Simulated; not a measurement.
# BeRu: a trial structure relaxed

Aim: relax BeRu from this start, random cell with space group P-62m (No. 189), and see where it ends.

Program: an electronic-structure code. Level of theory: DFT PBE, scalar-relativistic, plane waves, PAW. These are calculated values, not measurements.

**1. The starting structure**

Symmetry: P-62m, No. 189, hexagonal system. Conventional cell: a = 4.296 Å, b = 4.296 Å, c = 4.673 Å, α = 90.00°, β = 90.00°, γ = 120.00°. Be (site symmetry m2m) is surrounded by 2 Be at 1.86 Å. Around Ru (site symmetry m2m) lie 6 Ru at 2.48 Å and 4 Be at 2.67 Å.

As a file:

```
CELL_PARAMETERS angstrom
4.29592 0.00000 0.00000
-2.14796 3.72037 0.00000
0.00000 0.00000 4.67266
ATOMIC_POSITIONS crystal
Be 0.25000 0.00000 0.50000
Be 0.00000 0.25000 0.50000
Be 0.75000 0.75000 0.50000
Ru 0.66667 0.00000 0.00000
Ru 0.33333 0.33333 0.00000
Ru 0.00000 0.66667 0.00000
```

**2. Coarse relaxation**

Input file input.yaml:

```yaml
crystal:
  lattice:
    - [4.2959171318, 0.0, 0.0]
    - [-2.1479585659, 3.7203733687, 0.0]
    - [0.0, 0.0, 4.6726596479]
  atoms:
    - { symbol: Be, position: [0.25, 0.0, 0.5] }
    - { symbol: Be, position: [0.0, 0.25, 0.5] }
    - { symbol: Be, position: [0.75, 0.75, 0.5] }
    - { symbol: Ru, position: [0.6666666667, 0.0, 0.0] }
    - { symbol: Ru, position: [0.3333333333, 0.3333333333, 0.0] }
    - { symbol: Ru, position: [0.0, 0.6666666667, 0.0] }
basis:
  ecutwfc: 420
kpoints:
  mp_grid: { grid: [6, 6, 4] }
hamiltonian:
  xc: pbe
scf:
  occupations: { method: gaussian, width: 0.1 }
  lower_state_search: "off"
output:
  forces: true
  stress: true
  eigenvalues: true
relax:
  adjacent_minimum: "off"
  f_tol: 0.04
  max_steps: 70
  cell: { stress_tol: 0.4 }
```

The run is started by

```
> dft run input.yaml --threads 1 --pin off --max-ram 2560MiB --backend cpu --events-out ev --progress --plain --runs-dir out
```

Standard output:

```text
Warning: RAYON_NUM_THREADS=1 ignored (pool sized by the plan → 1); use --threads N
Engine: dft, x86_64-unknown-linux-gnu
Pseudopotentials: kind: paw
Pseudopotential: Be, paw, valence charge 2, recommended cutoff 420 eV (normal), Be.paw
Pseudopotential: Ru, paw, valence charge 16, recommended cutoff 420 eV (normal), Ru.paw
Functional definition: PBE
  parameter kappa = 0.804
  parameter beta = 0.06672455060314922
  exchange = pbe_x(kappa = kappa, mu = beta*pi^2/3)
  correlation = pbe_c(beta = beta)
Crystal: 6 atoms, lattice volume = 74.680 Å³
Basis set: ecut = 420 eV, 1473 PW (Γ), exchange–correlation on 60×60×64 points (8 copies of the dense FFT grid, shifted against one another)
Bands: 33, of which v1, the nominal top of the filled ones, is band 27 counted from 1 (26 counted from 0)
Symmetry: 12 space group operations
Space group: P-62m (ITA 189), of the structure as read, at distance tolerance 4.2e-5 Å
k-points: 21 of 144 (time reversal used)
Non-local potential: Be, projectors of the file, l = 0: 2, l = 1: 2, l = 2: 1
Non-local potential: Ru, projectors of the file, l = 0: 3, l = 1: 2, l = 2: 2, l = 3: 1
PAW form: soft (Blöchl's): semilocal exchange-correlation on the pseudo side does not see the compensation charge
PAW one-centre angular grid: Be, 110 points (default); XC on 64 Gauss nodes
PAW one-centre angular grid: Ru, 590 points (default); XC on 64 Gauss nodes
Initial density: superposition of atomic densities (neutral atoms: chi_scale 0, normalization atom), corrected by the library's trained network
Initial wavefunctions: pseudopotential atomic-orbital guess
Functional: x = pbe(κ = 0.804, μ = 0.2195149727645171), c = pbe(β = 0.06672455060314922)
SCF iter   1: F=—  HF=-17909.776688 eV  |F-HF|=—  |Δ(HF+E_count)|=         —  Δρ=1.12e-2  dr2=3.91e-2  ethr=1.77e-3  ⟨swp⟩=5.3  Hψ=2742  notcnv=0
preconditioner: auto → Kerker (q_TF=auto, 2.585 Å⁻¹)  [metal: Δε(μ)=0.103 eV  Ē_g=4.954 eV  σ=0.100 eV  W_gap=0.44  n_scr=20 (ndim 8)  ℏωp=23.5 eV  f_vac=0.000  D(μ)=3.87/eV (n_scr^D=28)]
SCF iter   2: F=—  HF=-17909.765669 eV  |F-HF|=—  |Δ(HF+E_count)|=   1.10e-2  Δρ=5.32e-3  dr2=1.37e-2  ethr=7.24e-5  ⟨swp⟩=1.0  Hψ=862  notcnv=0
SCF iter   3: F=—  HF=-17909.761895 eV  |F-HF|=—  |Δ(HF+E_count)|=   3.77e-3  Δρ=9.50e-4  dr2=9.50e-4  ethr=2.55e-5  ⟨swp⟩=2.8  Hψ=1243  notcnv=0  defer=1
SCF iter   4: F=—  HF=-17909.761719 eV  |F-HF|=—  |Δ(HF+E_count)|=   1.76e-4  Δρ=3.14e-4  dr2=1.68e-4  ethr=1.76e-6  ⟨swp⟩=2.3  Hψ=1003  notcnv=0  defer=1
SCF iter   5: F=—  HF=-17909.761674 eV  |F-HF|=—  |Δ(HF+E_count)|=   4.45e-5  Δρ=7.22e-5  dr2=5.49e-6  ethr=3.11e-7  ⟨swp⟩=2.0  Hψ=984  notcnv=0  defer=1
SCF iter   6: F=—  HF=-17909.761831 eV  |F-HF|=—  |Δ(HF+E_count)|=   1.57e-4  Δρ=1.72e-5  dr2=1.99e-7  ethr=1.02e-8  ⟨swp⟩=2.0  Hψ=1061  notcnv=0  defer=1
SCF iter   7: F=-17909.761831 eV  HF=-17909.761831 eV  |F-HF|=8.91e-10  |Δ(HF+E_count)|=   1.82e-8  Δρ=3.95e-6  dr2=8.36e-9  ethr=1.85e-10  ⟨swp⟩=6.8  Hψ=2552  notcnv=0
SCF 1 converged in 7 iterations: F = -17909.761831 eV  dr2 = 8.36e-9
relax step   1: F+E_penalty+E_count = -17909.76183145 eV  Δ(F+E_penalty+E_count) = +0.000e0 eV  max|allowed force component| = 4.165e0 eV/Å  Δτ_max = 0.0000 Å  P = +12.380 GPa  Ω = 74.680 Å³  (7 SCF iters, dr2 threshold 1.00e-7 eV, accepted)
Crystal: 6 atoms, lattice volume = 74.610 Å³
Basis set: ecut = 420 eV, 1509 PW (Γ), exchange–correlation on 60×60×64 points (8 copies of the dense FFT grid, shifted against one another)
Initial density: handed on by an earlier stage of this run
Initial wavefunctions: those handed on with the density
iter 1 solved again at ethr=5.25e-4 eV; its pass at ethr=3.10e-3 eV (dr2=2.83e-1 eV) is discarded
SCF iter   1: F=—  HF=-17911.864041 eV  |F-HF|=—  |Δ(HF+E_count)|=         —  Δρ=1.62e-2  dr2=2.83e-1  ethr=5.25e-4  ⟨swp⟩=1.0  Hψ=3743  notcnv=0
preconditioner: auto → Kerker (q_TF=auto, 2.585 Å⁻¹)  [metal: Δε(μ)=0.065 eV  Ē_g=4.919 eV  σ=0.100 eV  W_gap=0.35  n_scr=20 (ndim 8)  ℏωp=23.5 eV  f_vac=0.000  D(μ)=3.48/eV (n_scr^D=28)]
SCF iter   2: F=—  HF=-17911.806029 eV  |F-HF|=—  |Δ(HF+E_count)|=   5.80e-2  Δρ=9.81e-3  dr2=1.11e-1  ethr=5.25e-4  ⟨swp⟩=1.4  Hψ=729  notcnv=0
SCF iter   3: F=—  HF=-17911.768566 eV  |F-HF|=—  |Δ(HF+E_count)|=   3.75e-2  Δρ=9.96e-4  dr2=1.49e-3  ethr=2.06e-4  ⟨swp⟩=2.0  Hψ=1084  notcnv=0
SCF iter   4: F=—  HF=-17911.768147 eV  |F-HF|=—  |Δ(HF+E_count)|=   4.20e-4  Δρ=2.86e-4  dr2=1.17e-4  ethr=2.76e-6  ⟨swp⟩=1.9  Hψ=965  notcnv=0
SCF iter   5: F=—  HF=-17911.768071 eV  |F-HF|=—  |Δ(HF+E_count)|=   7.54e-5  Δρ=7.37e-5  dr2=7.45e-6  ethr=2.17e-7  ⟨swp⟩=2.0  Hψ=1017  notcnv=0
SCF iter   6: F=-17911.768070 eV  HF=-17911.768070 eV  |F-HF|=4.35e-8  |Δ(HF+E_count)|=   1.16e-6  Δρ=1.87e-5  dr2=2.49e-7  ethr=1.11e-9  ⟨swp⟩=6.3  Hψ=2947  notcnv=0
SCF 2 converged in 6 iterations: F = -17911.768070 eV  dr2 = 2.49e-7
relax step   2: F+E_penalty+E_count = -17911.76807014 eV  Δ(F+E_penalty+E_count) = -2.006e0 eV  max|allowed force component| = 2.634e0 eV/Å  Δτ_max = 0.0535 Å  P = +1.412 GPa  Ω = 74.610 Å³  energy of the carried Pulay correction = +2.897e-5 eV  (6 SCF iters, dr2 threshold 6.00e-7 eV, accepted)
Crystal: 6 atoms, lattice volume = 72.386 Å³
Basis set: ecut = 420 eV, 1413 PW (Γ), exchange–correlation on 60×60×64 points (8 copies of the dense FFT grid, shifted against one another)
iter 1 solved again at ethr=3.26e-4 eV; its pass at ethr=3.10e-3 eV (dr2=1.76e-1 eV) is discarded
SCF iter   1: F=—  HF=-17913.159804 eV  |F-HF|=—  |Δ(HF+E_count)|=         —  Δρ=1.26e-2  dr2=1.76e-1  ethr=3.26e-4  ⟨swp⟩=1.0  Hψ=3698  notcnv=0
preconditioner: auto → Kerker (q_TF=auto, 2.598 Å⁻¹)  [metal: Δε(μ)=0.020 eV  Ē_g=5.040 eV  σ=0.100 eV  W_gap=0.11  n_scr=20 (ndim 8)  ℏωp=23.9 eV  f_vac=0.000  D(μ)=4.14/eV (n_scr^D=40)]
SCF iter   2: F=—  HF=-17913.130272 eV  |F-HF|=—  |Δ(HF+E_count)|=   2.95e-2  Δρ=7.24e-3  dr2=5.93e-2  ethr=3.26e-4  ⟨swp⟩=1.0  Hψ=694  notcnv=0
SCF iter   3: F=—  HF=-17913.112794 eV  |F-HF|=—  |Δ(HF+E_count)|=   1.75e-2  Δρ=1.42e-3  dr2=2.36e-3  ethr=1.10e-4  ⟨swp⟩=2.0  Hψ=942  notcnv=0
SCF iter   4: F=—  HF=-17913.111922 eV  |F-HF|=—  |Δ(HF+E_count)|=   8.72e-4  Δρ=2.54e-4  dr2=4.55e-5  ethr=4.37e-6  ⟨swp⟩=2.0  Hψ=971  notcnv=0
SCF iter   5: F=—  HF=-17913.111857 eV  |F-HF|=—  |Δ(HF+E_count)|=   6.46e-5  Δρ=8.09e-5  dr2=7.27e-6  ethr=8.43e-8  ⟨swp⟩=2.0  Hψ=1223  notcnv=0
SCF iter   6: F=-17913.111856 eV  HF=-17913.111856 eV  |F-HF|=6.30e-8  |Δ(HF+E_count)|=   1.25e-6  Δρ=2.00e-5  dr2=2.33e-7  ethr=1.11e-9  ⟨swp⟩=3.7  Hψ=2732  notcnv=0
SCF 3 converged in 6 iterations: F = -17913.111856 eV  dr2 = 2.33e-7
relax step   3: F+E_penalty+E_count = -17913.11185569 eV  Δ(F+E_penalty+E_count) = -1.344e0 eV  max|allowed force component| = 1.504e0 eV/Å  Δτ_max = 0.0647 Å  P = -0.009 GPa  Ω = 72.386 Å³  energy of the carried Pulay correction = +9.607e-4 eV  (6 SCF iters, dr2 threshold 6.00e-7 eV, accepted)
[... 12 lines left out ...]
relax step   4: F+E_penalty+E_count = -17913.94372866 eV  Δ(F+E_penalty+E_count) = -8.319e-1 eV  max|allowed force component| = 7.344e-1 eV/Å  Δτ_max = 0.0529 Å  P = +1.101 GPa  Ω = 70.156 Å³  energy of the carried Pulay correction = +1.924e-3 eV  (6 SCF iters, dr2 threshold 6.00e-7 eV, accepted)
[... 11 lines left out ...]
relax step   5: F+E_penalty+E_count = -17914.20390508 eV  Δ(F+E_penalty+E_count) = -2.602e-1 eV  max|allowed force component| = 2.499e-1 eV/Å  Δτ_max = 0.0457 Å  P = -7.320 GPa  Ω = 71.739 Å³  energy of the carried Pulay correction = +1.237e-3 eV  (6 SCF iters, dr2 threshold 6.00e-7 eV, accepted)
[... 11 lines left out ...]
relax step   6: F+E_penalty+E_count = -17914.28035191 eV  Δ(F+E_penalty+E_count) = -7.645e-2 eV  max|allowed force component| = 3.527e-2 eV/Å  Δτ_max = 0.1266 Å  P = +1.175 GPa  Ω = 68.759 Å³  energy of the carried Pulay correction = +2.543e-3 eV  (7 SCF iters, dr2 threshold 6.00e-7 eV, accepted)
[... 11 lines left out ...]
relax step   7: F+E_penalty+E_count = -17914.28919882 eV  Δ(F+E_penalty+E_count) = -8.847e-3 eV  max|allowed force component| = 4.068e-2 eV/Å  Δτ_max = 0.0705 Å  P = +0.031 GPa  Ω = 69.168 Å³  energy of the carried Pulay correction = +2.360e-3 eV  (6 SCF iters, dr2 threshold 6.00e-7 eV, accepted)
[... 10 lines left out ...]
relax step   8: F+E_penalty+E_count = -17914.28743046 eV  Δ(F+E_penalty+E_count) = +1.768e-3 eV  max|allowed force component| = 7.026e-2 eV/Å  Δτ_max = 0.0347 Å  P = +0.283 GPa  Ω = 69.114 Å³  energy of the carried Pulay correction = +2.384e-3 eV  (6 SCF iters, dr2 threshold 1.03e-7 eV, rejected (line search))
[... 12 lines left out ...]
relax step   9: F+E_penalty+E_count = -17914.28958479 eV  Δ(F+E_penalty+E_count) = -3.860e-4 eV  max|allowed force component| = 1.399e-3 eV/Å  Δτ_max = 0.0086 Å  P = +0.002 GPa  Ω = 69.196 Å³  energy of the carried Pulay correction = +2.348e-3 eV  (7 SCF iters, accepted)
Basis set: ecut = 420 eV, 1363 PW (Γ), exchange–correlation on 64×64×54 points (8 copies of the dense FFT grid, shifted against one another)
Initial wavefunctions: pseudopotential atomic-orbital guess (no wavefunctions were taken with the density)
iter 1 solved again at ethr=1.31e-7 eV; its pass at ethr=3.10e-3 eV (dr2=7.10e-5 eV) is discarded
SCF iter   1: F=—  HF=-17914.291075 eV  |F-HF|=—  |Δ(HF+E_count)|=         —  Δρ=6.35e-4  dr2=1.57e-5  ethr=1.31e-7  ⟨swp⟩=3.0  Hψ=4354  notcnv=0
preconditioner: auto → Kerker (q_TF=auto, 2.618 Å⁻¹)  [metal: Δε(μ)=0.042 eV  Ē_g=5.163 eV  σ=0.100 eV  W_gap=0.23  n_scr=20 (ndim 8)  ℏωp=24.4 eV  f_vac=0.000  D(μ)=6.44/eV (n_scr^D=70)]
SCF iter   2: F=—  HF=-17914.291376 eV  |F-HF|=—  |Δ(HF+E_count)|=   3.00e-4  Δρ=3.19e-4  dr2=3.56e-6  ethr=2.90e-8  ⟨swp⟩=1.0  Hψ=693  notcnv=0
SCF iter   3: F=—  HF=-17914.291442 eV  |F-HF|=—  |Δ(HF+E_count)|=   6.62e-5  Δρ=2.83e-5  dr2=6.88e-8  ethr=6.58e-9  ⟨swp⟩=2.5  Hψ=1095  notcnv=0
iter 4 did not close the SCF: its close was put off for the readings that it lacked (scf_convergence_deferred on its scf_iter line)
SCF iter   4: F=-17914.291442 eV  HF=-17914.291442 eV  |F-HF|=1.52e-9  |Δ(HF+E_count)|=   4.21e-7  Δρ=2.20e-6  dr2=1.02e-9  ethr=1.27e-10  ⟨swp⟩=2.5  Hψ=1086  notcnv=0
iter 5 did not close the SCF: its close was put off for the readings that it lacked (scf_convergence_deferred on its scf_iter line)
SCF iter   5: F=-17914.291442 eV  HF=-17914.291442 eV  |F-HF|=2.18e-11  |Δ(HF+E_count)|=   1.84e-9  Δρ=3.36e-7  dr2=5.89e-11  ethr=1.89e-12  ⟨swp⟩=2.3  Hψ=1119  notcnv=0
SCF iter   6: F=-17914.291442 eV  HF=-17914.291442 eV  |F-HF|=0.00e0  |Δ(HF+E_count)|=  1.09e-11  Δρ=6.46e-8  dr2=2.81e-12  ethr=1.00e-12  ⟨swp⟩=1.9  Hψ=1596  notcnv=0
SCF 10 converged in 6 iterations: F = -17914.291442 eV  dr2 = 2.81e-12
relax step  10: F+E_penalty+E_count = -17914.29144215 eV  Δ(F+E_penalty+E_count) = -1.857e-3 eV  max|allowed force component| = 1.195e-3 eV/Å  Δτ_max = 0.0000 Å  P = +0.065 GPa  Ω = 69.196 Å³  stress off target by 1.09e-1 GPa  SCF on the basis re-selected at this cell (its energy is not comparable with the rows above)  (6 SCF iters)
basis re-selected at this cell: Δ(F+E_penalty+E_count) = -1.857e-3 eV, ΔP = +0.063 GPa vs the last step (what re-selecting the basis moved, of the pressure what is left beyond the Pulay correction that the steps carried, after the strain that the cell walked since its last selection, with what the two solves' SCF thresholds leave and, on support functions, any second-order correction that the steps lacked; it is no measure of the basis error at this ecutwfc). The dense FFT grid was sized anew with the basis: this SCF ran on 32×32×27 points, the steps before it on 30×30×32, so part of this shift can come from that change (see relax.cell in the input reference). This SCF's stress stands 1.09e-1 GPa from its target on what of the cell is left free (relax.cell.stress_tol is 4.00e-1 GPa) and its largest allowed force component is 1.20e-3 eV/Å (relax.f_tol is 4.00e-2 eV/Å): within both
SCF converged after 6 iterations
Free energy (F): -17914.291442 eV
Harris-Foulkes:  -17914.291442 eV  (|F-HF|=0.00e0)
Internal energy: -17914.259286 eV  (E = F + TS)
E sigma→0 (E₀):  -17914.275364 eV
Entropy (-TS):   -0.032156 eV (-5.359 meV/atom)
Fermi energy:    15.812533 eV
--- Per-component energies (eV) ---
  E_band       = -428.771629
  E_kinetic    = 1602.364373
  E_local      = -5618.458112  (includes V_loc(G=0)·N_el)
  E_nonlocal   = 1044.077755
  E_hartree    = 1996.010305
  E_xc         = -629.737987
  E_vxc        = -778.496461  (∫ρ·V_xc dr)
  E_paw        = -10561.480731  (= ΣΔE_a)
  E_vpaw       = -670.279184  (= ΣTr[D̂ρ^β])
  E_aug_tail   = -0.000608  (compensation charges beyond the density's cutoff)
  E_ewald      = -5747.034280
  E_smearing   = -0.032156  (= −TS)
  E_closure    = 0.000000  (closes the sum)
  Σ components = -17914.291442   (vs F -17914.291442, Δ=0.00e0)
--- Forces (eV/Å), atoms counted from 1 ---
  atom   1  Be    -0.00073529     0.00000000     0.00000000
  atom   2  Be     0.00036764    -0.00063678     0.00000000
  atom   3  Be     0.00036764     0.00063678     0.00000000
  atom   4  Ru    -0.00119536     0.00000000     0.00000000
  atom   5  Ru     0.00059768     0.00103521     0.00000000
  atom   6  Ru     0.00059768    -0.00103521     0.00000000
  max |Σ_I F_I| component: 6.82e-17 eV/Å
--- Stress (GPa, compression-positive) ---
        0.108978      -0.000000       0.000000
        0.000000       0.108978       0.000000
        0.000000       0.000000      -0.023981
  P = ⅓ Tr σ = 0.0647 GPa (0.647 kbar)
--- Band table (eV; the first three rows and the last of 21) ---
  k-point 0: bands = ["-56.6141", "-56.4650", "-56.4650", "-26.8838", "-26.8283", "-26.8283", "-26.7580", "-26.4610", "-26.3073", "-26.3073", "-26.2103", "-26.2103", "7.4742", "11.3670", "12.6524", "12.6524", "12.7855", "12.7855", "12.8414", "12.8907", "12.8907", "13.1583", "13.4232", "13.6569", "13.9305", "13.9305", "16.2903", "16.5563", "16.5563", "17.7330", "18.1639", "20.3177", "20.3177"]
  k-point 1: bands = ["-56.6139", "-56.4648", "-56.4648", "-26.8829", "-26.8281", "-26.8281", "-26.7571", "-26.4692", "-26.3149", "-26.3149", "-26.2099", "-26.2099", "8.1748", "11.1456", "12.2632", "12.3275", "12.4146", "12.4146", "12.9358", "12.9358", "13.6889", "13.7282", "13.7287", "13.7287", "13.9690", "13.9690", "14.9693", "16.4305", "16.4305", "19.1396", "19.3269", "19.3269", "19.6663"]
  k-point 2: bands = ["-56.6137", "-56.4645", "-56.4645", "-26.8820", "-26.8280", "-26.8280", "-26.7562", "-26.4774", "-26.3224", "-26.3224", "-26.2096", "-26.2096", "9.5957", "10.2187", "11.8425", "11.8460", "12.2298", "12.2298", "12.9419", "12.9419", "13.6229", "13.8033", "13.9029", "14.0069", "14.0069", "15.8481", "15.8481", "16.2312", "16.2312", "16.9694", "16.9694", "20.9024", "21.7811"]
  k-point 20: bands = ["-56.5201", "-56.5201", "-56.5037", "-26.8935", "-26.8935", "-26.8284", "-26.3790", "-26.3790", "-26.3744", "-26.3650", "-26.3607", "-26.3607", "10.3544", "10.6266", "10.6266", "11.0600", "11.0600", "11.2209", "14.6845", "14.7571", "14.7571", "15.0689", "15.0689", "15.3063", "15.3063", "15.3121", "15.3350", "15.3879", "15.5496", "15.5496", "16.6388", "16.9907", "16.9907"]
--- Relaxed structure (9 steps of the walk, 8 accepted, 1 SCFs on fresh bases) ---
  F+E_penalty+E_count = -17914.29144215 eV   max|allowed force component| = 1.195e-3 eV/Å   (the final SCF, on the basis selected at the relaxed cell)
  cell:  # Å, volume = 69.1956 Å³
    - [4.611564864316002, -3.0780154387278012e-33, 0.0]
    - [-2.305782432158001, 3.9937323236973956, 0.0]
    - [0.0, 0.0, 3.757084305379874]
  atoms:
    - { symbol: Be, position: [0.315515735781237, 1.2434045755179528e-18, 0.5] }
    - { symbol: Be, position: [0.0, 0.315515735781237, 0.5] }
    - { symbol: Be, position: [0.6844842642187632, 0.6844842642187632, 0.5] }
    - { symbol: Ru, position: [0.6601313929704029, 1.2434045755179528e-18, 0.0] }
    - { symbol: Ru, position: [0.3398686070295973, 0.3398686070295973, 0.0] }
    - { symbol: Ru, position: [-5.551115123125783e-17, 0.6601313929704028, 0.0] }
```

It took 63 s on 1 thread of Intel Xeon Platinum 8259CL at 2.50GHz (Skylake/Cascade Lake), shared host; peak memory 0.39 GiB.

The steps of the relaxation:

```csv
step,E - E(step 1) (eV/cell),largest force component (eV/Å),pressure (GPa),volume (Å³)
1,0.0000,4.1654,12.38,74.68
2,-2.0062,2.6344,1.41,74.61
3,-3.3500,1.5041,-0.01,72.39
4,-4.1819,0.7344,1.10,70.16
5,-4.4421,0.2499,-7.32,71.74
6,-4.5185,0.0353,1.17,68.76
7,-4.5274,0.0407,0.03,69.17
8,-4.5256,0.0703,0.28,69.11
9,-4.5278,0.0014,0.00,69.20
10,-4.5296,0.0012,0.06,69.20
```

Step 1 is the start. Step 10 repeats the geometry before it on a plane-wave basis chosen anew for that cell, so its energy need not be comparable with the rows above. Step 8 was tried and not accepted.

|  | before | after | change |
| --- | --- | --- | --- |
| a (Å) | 4.296 | 4.612 | +7.3 % |
| b (Å) | 4.296 | 4.612 | +7.3 % |
| c (Å) | 4.673 | 3.757 | -19.6 % |
| volume (Å³/atom) | 12.45 | 11.53 | -7.3 % |
| shortest distance (Å) | 1.860 | 2.413 | +29.7 % |
| space group (0.01 Å) | P-62m | P-62m | same |

The run keeps the 12 symmetry operations of the start, so it could not have lowered the symmetry.

[end of part 1 of 3]
